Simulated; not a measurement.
# Zn2CdTe3: from a guess to a relaxed structure, part 3 of 4

Aim: relax a trial structure of Zn2CdTe3 and see where it ends, then test the end with a random kick.

DFT PBE, scalar-relativistic, plane waves, PAW. Earlier steps stand in the parts before.

## (6) Kicked and relaxed without symmetry

Atoms are moved at random (σ = 0.15 Å a coordinate) and the cell is strained at random (σ = 1.5 % a component).

input.yaml reads:

```yaml
crystal:
  lattice:
    - [4.4901686933, 0.0350108262, -0.0624806955]
    - [-2.2147641323, 3.8971979434, 0.0724575423]
    - [-0.3099195241, 0.236075475, 21.7607458742]
  atoms:
    - { symbol: Zn, position: [0.3155972712, 0.6533857835, 0.0107778542] }
    - { symbol: Zn, position: [0.6746468234, 0.301893512, 0.1620687656] }
    - { symbol: Zn, position: [0.6325730867, 0.3334653935, 0.49975649] }
    - { symbol: Zn, position: [0.6980278643, 0.2916545219, 0.8480359769] }
    - { symbol: Cd, position: [0.3793829163, 0.7357486304, 0.315219376] }
    - { symbol: Cd, position: [0.3477477582, 0.6191491127, 0.6707985176] }
    - { symbol: Te, position: [0.3616173251, 0.6762010892, 0.123576729] }
    - { symbol: Te, position: [0.3653979305, 0.6615117204, 0.4747851796] }
    - { symbol: Te, position: [0.2750217085, 0.6510362849, 0.7954173647] }
    - { symbol: Te, position: [0.6463567102, 0.374969381, 0.2855533626] }
    - { symbol: Te, position: [0.6519560582, 0.3176222662, 0.6219435203] }
    - { symbol: Te, position: [0.6516745473, 0.3833623044, 0.9620658636] }
basis:
  ecutwfc: 420
kpoints:
  mp_grid: { grid: [3, 3, 1] }
hamiltonian:
  xc: pbe
scf:
  occupations: { method: gaussian, width: 0.1 }
  lower_state_search: "off"
output:
  forces: true
  stress: true
  eigenvalues: true
relax:
  adjacent_minimum: "off"
  f_tol: 0.025
  max_steps: 60
  cell: { stress_tol: 0.25 }
```

Launch:

```bash
dft run input.yaml --threads 4 --pin off --max-ram 8192MiB --backend cpu --events-out ev --progress --plain --runs-dir out
```

Output:

```text
Warning: RAYON_NUM_THREADS=4 ignored (pool sized by the plan → 4); use --threads N
Engine: dft, x86_64-unknown-linux-gnu
Pseudopotentials: kind: paw
Pseudopotential: Zn, paw, valence charge 12, recommended cutoff 420 eV (normal), Zn.paw
Pseudopotential: Cd, paw, valence charge 20, recommended cutoff 420 eV (normal), Cd.paw
Pseudopotential: Te, paw, valence charge 16, recommended cutoff 420 eV (normal), Te.paw
Functional definition: PBE
  parameter kappa = 0.804
  parameter beta = 0.06672455060314922
  exchange = pbe_x(kappa = kappa, mu = beta*pi^2/3)
  correlation = pbe_c(beta = beta)
Crystal: 12 atoms, lattice volume = 382.360 Å³
Basis set: ecut = 420 eV, 7473 PW (Γ), exchange–correlation on 64×60×300 points (8 copies of the dense FFT grid, shifted against one another)
Bands: 111, of which v1, the nominal top of the filled ones, is band 92 counted from 1 (91 counted from 0)
Symmetry: 1 space group operations
Space group: P1 (ITA 1), of the structure as read, at distance tolerance 7.3e-5 Å
k-points: 5 of 9 (time reversal used)
Non-local potential: Zn, projectors of the file, l = 0: 2, l = 1: 2, l = 2: 3, l = 3: 1
Non-local potential: Cd, projectors of the file, l = 0: 3, l = 1: 2, l = 2: 2, l = 3: 1
Non-local potential: Te, projectors of the file, l = 0: 2, l = 1: 2, l = 2: 2, l = 3: 2
PAW form: soft (Blöchl's): semilocal exchange-correlation on the pseudo side does not see the compensation charge
PAW one-centre angular grid: Zn, 590 points (default); XC on 64 Gauss nodes
PAW one-centre angular grid: Cd, 590 points (default); XC on 64 Gauss nodes
PAW one-centre angular grid: Te, 590 points (default); XC on 64 Gauss nodes
Initial density: superposition of atomic densities (neutral atoms: chi_scale 0, normalization atom), corrected by the library's trained network
Initial wavefunctions: pseudopotential atomic-orbital guess
Functional: x = pbe(κ = 0.804, μ = 0.2195149727645171), c = pbe(β = 0.06672455060314922)
SCF iter   1: F=—  HF=-71667.153882 eV  |F-HF|=—  |Δ(HF+E_count)|=         —  Δρ=1.80e-3  dr2=8.78e-2  ethr=1.77e-3  ⟨swp⟩=7.0  Hψ=2290  notcnv=0  defer=19
preconditioner: auto → LDOS  [insulator: Δε(μ)=0.143 eV  Ē_g=10.396 eV  σ=0.100 eV  W_gap=0.69  n_scr=92 (ndim 8)  ℏωp=19.7 eV  f_vac=0.144  D(μ)=1.58/eV (n_scr^D=4)  ε∞_Penn≈4.6  β→1.0]
SCF iter   2: F=—  HF=-71667.155568 eV  |F-HF|=—  |Δ(HF+E_count)|=   1.69e-3  Δρ=1.08e-3  dr2=2.93e-2  ethr=4.77e-5  ⟨swp⟩=2.0  Hψ=791  notcnv=0  defer=20
SCF iter   3: F=—  HF=-71667.153024 eV  |F-HF|=—  |Δ(HF+E_count)|=   2.54e-3  Δρ=5.32e-4  dr2=2.53e-3  ethr=1.59e-5  ⟨swp⟩=2.0  Hψ=679  notcnv=0  defer=20
SCF iter   4: F=—  HF=-71667.152648 eV  |F-HF|=—  |Δ(HF+E_count)|=   3.76e-4  Δρ=2.66e-4  dr2=3.49e-4  ethr=1.38e-6  ⟨swp⟩=2.0  Hψ=964  notcnv=0  defer=20
SCF iter   5: F=—  HF=-71667.152576 eV  |F-HF|=—  |Δ(HF+E_count)|=   7.17e-5  Δρ=5.13e-5  dr2=1.76e-5  ethr=1.90e-7  ⟨swp⟩=2.0  Hψ=683  notcnv=0  defer=20
SCF iter   6: F=—  HF=-71667.152751 eV  |F-HF|=—  |Δ(HF+E_count)|=   1.74e-4  Δρ=2.33e-5  dr2=3.18e-6  ethr=9.57e-9  ⟨swp⟩=2.0  Hψ=901  notcnv=0  defer=20
SCF iter   7: F=—  HF=-71667.152750 eV  |F-HF|=—  |Δ(HF+E_count)|=   2.32e-7  Δρ=9.63e-6  dr2=8.24e-7  ethr=1.73e-9  ⟨swp⟩=2.0  Hψ=697  notcnv=0  defer=20
SCF iter   8: F=—  HF=-71667.152750 eV  |F-HF|=—  |Δ(HF+E_count)|=   2.05e-8  Δρ=4.19e-6  dr2=2.30e-7  ethr=4.48e-10  ⟨swp⟩=2.0  Hψ=683  notcnv=0  defer=20
SCF iter   9: F=-71667.152750 eV  HF=-71667.152750 eV  |F-HF|=1.31e-8  |Δ(HF+E_count)|=   8.37e-9  Δρ=1.32e-6  dr2=1.86e-8  ethr=5.43e-11  ⟨swp⟩=12.6  Hψ=2654  notcnv=0
SCF 1 converged in 9 iterations: F = -71667.152750 eV  dr2 = 1.86e-8
relax step   1: F+E_penalty+E_count = -71667.15275033 eV  Δ(F+E_penalty+E_count) = +0.000e0 eV  max|allowed force component| = 2.269e0 eV/Å  Δτ_max = 0.0000 Å  P = +2.702 GPa  Ω = 382.360 Å³  (9 SCF iters, dr2 threshold 1.00e-7 eV, accepted)
[... 16 lines left out ...]
relax step   2: F+E_penalty+E_count = -71668.68438890 eV  Δ(F+E_penalty+E_count) = -1.532e0 eV  max|allowed force component| = 1.157e0 eV/Å  Δτ_max = 0.1946 Å  P = +0.411 GPa  Ω = 387.419 Å³  energy of the carried Pulay correction = -1.292e-3 eV  (8 SCF iters, dr2 threshold 1.20e-6 eV, accepted)
[... 13 lines left out ...]
relax step   3: F+E_penalty+E_count = -71669.20889186 eV  Δ(F+E_penalty+E_count) = -5.245e-1 eV  max|allowed force component| = 4.701e-1 eV/Å  Δτ_max = 0.2000 Å  P = +0.477 GPa  Ω = 381.813 Å³  energy of the carried Pulay correction = +1.407e-4 eV  (8 SCF iters, dr2 threshold 1.20e-6 eV, accepted)
[... 12 lines left out ...]
relax step   4: F+E_penalty+E_count = -71669.27801765 eV  Δ(F+E_penalty+E_count) = -6.913e-2 eV  max|allowed force component| = 3.403e-2 eV/Å  Δτ_max = 0.1030 Å  P = -0.002 GPa  Ω = 385.698 Å³  energy of the carried Pulay correction = -8.542e-4 eV  (7 SCF iters, dr2 threshold 1.20e-6 eV, accepted)
[... 11 lines left out ...]
relax step   5: F+E_penalty+E_count = -71669.27880632 eV  Δ(F+E_penalty+E_count) = -7.887e-4 eV  max|allowed force component| = 7.018e-3 eV/Å  Δτ_max = 0.0213 Å  P = -0.001 GPa  Ω = 385.773 Å³  energy of the carried Pulay correction = -8.734e-4 eV  (7 SCF iters, dr2 threshold 7.24e-8 eV, accepted)
[... 11 lines left out ...]
relax step   6: F+E_penalty+E_count = -71669.27952751 eV  Δ(F+E_penalty+E_count) = -7.212e-4 eV  max|allowed force component| = 7.023e-3 eV/Å  Δτ_max = 0.0000 Å  P = -0.002 GPa  Ω = 385.773 Å³  stress off target by 5.52e-3 GPa  SCF on the basis re-selected at this cell (its energy is not comparable with the rows above)  (6 SCF iters)
basis re-selected at this cell: Δ(F+E_penalty+E_count) = -7.212e-4 eV, ΔP = -0.000 GPa vs the last step (what re-selecting the basis moved, of the pressure what is left beyond the Pulay correction that the steps carried, after the strain that the cell walked since its last selection, with what the two solves' SCF thresholds leave and, on support functions, any second-order correction that the steps lacked; it is no measure of the basis error at this ecutwfc). The dense FFT grid was sized anew with the basis: this SCF ran on 32×32×150 points, the steps before it on 32×30×150, so part of this shift can come from that change (see relax.cell in the input reference). This SCF's stress stands 5.52e-3 GPa from its target on what of the cell is left free (relax.cell.stress_tol is 2.50e-1 GPa) and its largest allowed force component is 7.02e-3 eV/Å (relax.f_tol is 2.50e-2 eV/Å): within both
SCF converged after 6 iterations
Free energy (F): -71669.279528 eV
Harris-Foulkes:  -71669.279528 eV  (|F-HF|=3.97e-9)
Internal energy: -71669.279527 eV  (E = F + TS)
E sigma→0 (E₀):  -71669.279527 eV
Entropy (-TS):   -0.000000 eV (-0.000 meV/atom)
Fermi energy:    6.846444 eV
--- Per-component energies (eV) ---
  E_band       = -2772.806944
  E_kinetic    = 2613.314491
  E_local      = -25131.769436  (includes V_loc(G=0)·N_el)
  E_nonlocal   = 664.472790
  E_hartree    = 12654.609391
  E_xc         = -1643.134187
  E_vxc        = -1269.457562  (∫ρ·V_xc dr)
  E_paw        = -43458.281693  (= ΣΔE_a)
  E_vpaw       = -4958.586557  (= ΣTr[D̂ρ^β])
  E_aug_tail   = -0.002620  (compensation charges beyond the density's cutoff)
  E_ewald      = -17368.488263
  E_smearing   = -0.000000  (= −TS)
  E_closure    = 0.000000  (closes the sum)
  Σ components = -71669.279528   (vs F -71669.279528, Δ=0.00e0)
--- Forces (eV/Å), atoms counted from 1 ---
  atom   1  Zn     0.00062460    -0.00078040     0.00208715
  atom   2  Zn    -0.00073694     0.00071193     0.00299020
  atom   3  Zn     0.00150315     0.00001937     0.00425447
  atom   4  Zn    -0.00044577     0.00140902     0.00271162
  atom   5  Cd    -0.00019846    -0.00195559     0.00098880
  atom   6  Cd    -0.00017806     0.00111054    -0.00236848
  atom   7  Te    -0.00108811     0.00063731    -0.00163465
  atom   8  Te     0.00072132     0.00003174    -0.00702276
  atom   9  Te    -0.00010151     0.00036028    -0.00396513
  atom  10  Te     0.00027719    -0.00173412    -0.00265702
  atom  11  Te    -0.00061354     0.00024913     0.00284930
  atom  12  Te     0.00023621    -0.00005883     0.00176622
  max |Σ_I F_I| component: 3.68e-7 eV/Å
--- Stress (GPa, compression-positive) ---
       -0.003955       0.000607      -0.001100
        0.000607       0.002578       0.000862
       -0.001100       0.000862      -0.004538
  P = ⅓ Tr σ = -0.0020 GPa (-0.020 kbar)
--- Band table (eV; the first three rows and the last of 5) ---
  k-point 0: bands = ["-95.6401", "-95.6280", "-56.7037", "-56.7024", "-56.7022", "-56.6921", "-56.6902", "-56.6900", "-29.6386", "-29.6306", "-29.6287", "-29.6286", "-29.6213", "-29.6209", "-29.6207", "-29.6183", "-29.6182", "-29.6171", "-29.6112", "-29.6111", "-29.6087", "-29.6085", "-29.6071", "-29.6070", "-29.6002", "-29.6001", "-29.5944", "-29.5944", "-29.4491", "-29.4346", "-29.4330", "-29.4329", "-29.4185", "-29.4184", "-29.4003", "-29.4002", "-29.3859", "-29.3858", "-4.8349", "-4.6740", "-4.6243", "-4.3262", "-4.2487", "-4.1217", "-1.7330", "-1.7328", "-1.7210", "-1.7207", "-1.6161", "-1.5639", "-1.5409", "-1.5407", "-1.5288", "-1.5287", "-0.3040", "-0.2996", "-0.2995", "-0.2845", "-0.2843", "-0.2817", "-0.2816", "-0.2643", "-0.2643", "-0.2354", "-0.2087", "-0.1491", "-0.1491", "-0.1409", "-0.1408", "-0.1292", "-0.1292", "-0.1180", "-0.1179", "-0.0650", "1.8176", "2.6647", "2.7387", "4.5340", "4.6108", "5.4900", "5.4914", "5.7088", "5.7095", "5.7557", "5.7576", "6.1321", "6.1324", "6.3317", "6.3326", "6.3474", "6.4934", "6.4942", "7.1895", "7.6489", "7.9856", "8.0173", "8.5279", "8.7966", "10.6834", "10.6892", "10.8886", "10.9766", "10.9814", "11.0215", "11.0256", "11.0909", "11.4091", "11.5836", "11.5848", "11.8274", "11.8284"]
[... 3 lines left out ...]
--- Relaxed structure (5 steps of the walk, 5 accepted, 1 SCFs on fresh bases) ---
  F+E_penalty+E_count = -71669.27952751 eV   max|allowed force component| = 7.023e-3 eV/Å   (the final SCF, on the basis selected at the relaxed cell)
  cell:  # Å, volume = 385.7725 Å³
    - [4.511229327038008, -0.00010096209903412933, 0.0008206064521445733]
    - [-2.2556939794714985, 3.905533250288718, -0.0010823532268274816]
    - [-0.0027308664643914127, 0.001273814279280694, 21.895841708989494]
  atoms:
    - { symbol: Zn, position: [0.33341569217354705, 0.6667908912394479, 0.001502300674290684] }
    - { symbol: Zn, position: [0.6672680290342271, 0.3332180677185042, 0.16169115625923883] }
    - { symbol: Zn, position: [0.6656909464559806, 0.3333368508501897, 0.5011495521000983] }
    - { symbol: Zn, position: [0.6663528883549581, 0.33212177412313293, 0.8409241981842623] }
    - { symbol: Cd, position: [0.33427472208606906, 0.668689929755625, 0.33358451462205035] }
    - { symbol: Cd, position: [0.3329739599049614, 0.6658554840117634, 0.6730352067601456] }
    - { symbol: Te, position: [0.33387894128125467, 0.6664891561559577, 0.12338495961027258] }
    - { symbol: Te, position: [0.3324837275013543, 0.6667086853394506, 0.46331247804907233] }
    - { symbol: Te, position: [0.33299395773864715, 0.6654592339386992, 0.8027461311700387] }
    - { symbol: Te, position: [0.6675955462773112, 0.33528162773356224, 0.28318313808232093] }
    - { symbol: Te, position: [0.666342029225504, 0.33269200567336804, 0.6226773519349427] }
    - { symbol: Te, position: [0.6667295598661855, 0.33335629356029767, 0.9628080126532673] }
```

Wall time 44 s (4 threads of AMD EPYC 7R43 (Zen 3), shared host); peak memory 1.2 GiB.

The steps of the relaxation:

| step | energy from step 1 (eV/cell) | largest force component (eV/Å) | pressure (GPa) | volume (Å³) |
| --- | --- | --- | --- | --- |
| 1 | 0.0000 | 2.2693 | 2.70 | 382.36 |
| 2 | -1.5316 | 1.1574 | 0.41 | 387.42 |
| 3 | -2.0561 | 0.4701 | 0.48 | 381.81 |
| 4 | -2.1253 | 0.0340 | 0.00 | 385.70 |
| 5 | -2.1261 | 0.0070 | 0.00 | 385.77 |
| 6 | -2.1268 | 0.0070 | 0.00 | 385.77 |

Step 1 is the start. Step 6 repeats the geometry before it on a plane-wave basis chosen anew for that cell, so its energy need not be comparable with the rows above.

|  | before | after | change |
| --- | --- | --- | --- |
| a (Å) | 4.491 | 4.511 | +0.5 % |
| b (Å) | 4.483 | 4.510 | +0.6 % |
| c (Å) | 21.764 | 21.896 | +0.6 % |
| α (°) | 88.13 | 90.01 | +2.1 % |
| β (°) | 91.61 | 90.00 | -1.8 % |
| γ (°) | 119.17 | 120.01 | +0.7 % |
| volume (Å³/atom) | 31.86 | 32.15 | +0.9 % |
| shortest distance (Å) | 2.351 | 2.660 | +13.1 % |
| space group (0.01 Å) | P1 | Cm | changed |

Against the unmoved cell on the same mesh the energy changed by -2.4 meV/atom and the volume by +1.4 %. At a tolerance of 0.1 Å, which suits this loose relaxation, its space group is P3m1. The end is relaxed again on a finer mesh, to see whether the gain is real.

## (7) The kicked end on a coarse mesh

The end of the kicked run is made exact in the group found at a tolerance of 0.05 Å and reduced to its primitive cell.

input.yaml reads:

```yaml
crystal:
  lattice:
    - [4.5106837951, 0.0, 0.0]
    - [-2.2553418976, 3.906366755, 0.0]
    - [0.0, 0.0, 21.8958419163]
  atoms:
    - { symbol: Zn, position: [0.3333333333, 0.6666666667, 0.0015023007] }
    - { symbol: Zn, position: [0.6666666667, 0.3333333333, 0.1616911563] }
    - { symbol: Zn, position: [0.6666666667, 0.3333333333, 0.5011495521] }
    - { symbol: Zn, position: [0.6666666667, 0.3333333333, 0.8409241982] }
    - { symbol: Cd, position: [0.3333333333, 0.6666666667, 0.3335845146] }
    - { symbol: Cd, position: [0.3333333333, 0.6666666667, 0.6730352068] }
    - { symbol: Te, position: [0.3333333333, 0.6666666667, 0.1233849596] }
    - { symbol: Te, position: [0.3333333333, 0.6666666667, 0.463312478] }
    - { symbol: Te, position: [0.3333333333, 0.6666666667, 0.8027461312] }
    - { symbol: Te, position: [0.6666666667, 0.3333333333, 0.2831831381] }
    - { symbol: Te, position: [0.6666666667, 0.3333333333, 0.6226773519] }
    - { symbol: Te, position: [0.6666666667, 0.3333333333, 0.9628080127] }
basis:
  ecutwfc: 420
kpoints:
  mp_grid: { grid: [6, 6, 1] }
hamiltonian:
  xc: pbe
scf:
  occupations: { method: gaussian, width: 0.1 }
  lower_state_search: "off"
output:
  forces: true
  stress: true
  eigenvalues: true
```

Launch:

```bash
dft run input.yaml --threads 4 --pin off --max-ram 8192MiB --backend cpu --events-out ev --progress --plain --runs-dir out
```

Output, cut to the lines that bear on the results:

```text
Warning: RAYON_NUM_THREADS=4 ignored (pool sized by the plan → 4); use --threads N
[...]
Pseudopotentials: kind: paw
Pseudopotential: Zn, paw, valence charge 12, recommended cutoff 420 eV (normal), Zn.paw
Pseudopotential: Cd, paw, valence charge 20, recommended cutoff 420 eV (normal), Cd.paw
Pseudopotential: Te, paw, valence charge 16, recommended cutoff 420 eV (normal), Te.paw
Functional definition: PBE
[...]
Crystal: 12 atoms, lattice volume = 385.813 Å³
[...]
  atom   5  Cd    -0.00000000    -0.00000000    -0.05882096
  atom   6  Cd    -0.00000000    -0.00000000    -0.05693873
  atom   7  Te     0.00000000    -0.00000000     0.05873550
  atom   8  Te    -0.00000000    -0.00000000     0.01882317
[...]
--- Stress (GPa, compression-positive) ---
       -0.937536       0.000000      -0.000000
        0.000000      -0.937536       0.000000
       -0.000000       0.000000       0.419493
  P = ⅓ Tr σ = -0.4852 GPa (-4.852 kbar)
--- Band table (eV; the first three rows and the last of 7) ---
[...]
```

It took 7.3 s on 4 threads of AMD EPYC 7R43 (Zen 3), shared host; peak memory 1.2 GiB.

From the probe: pressure -0.5 GPa, largest force 0.09 eV/Å, gap on this mesh 0.71 eV. The relaxation goes to the converged mesh at once.

(Part 3 of 4 ends here.)
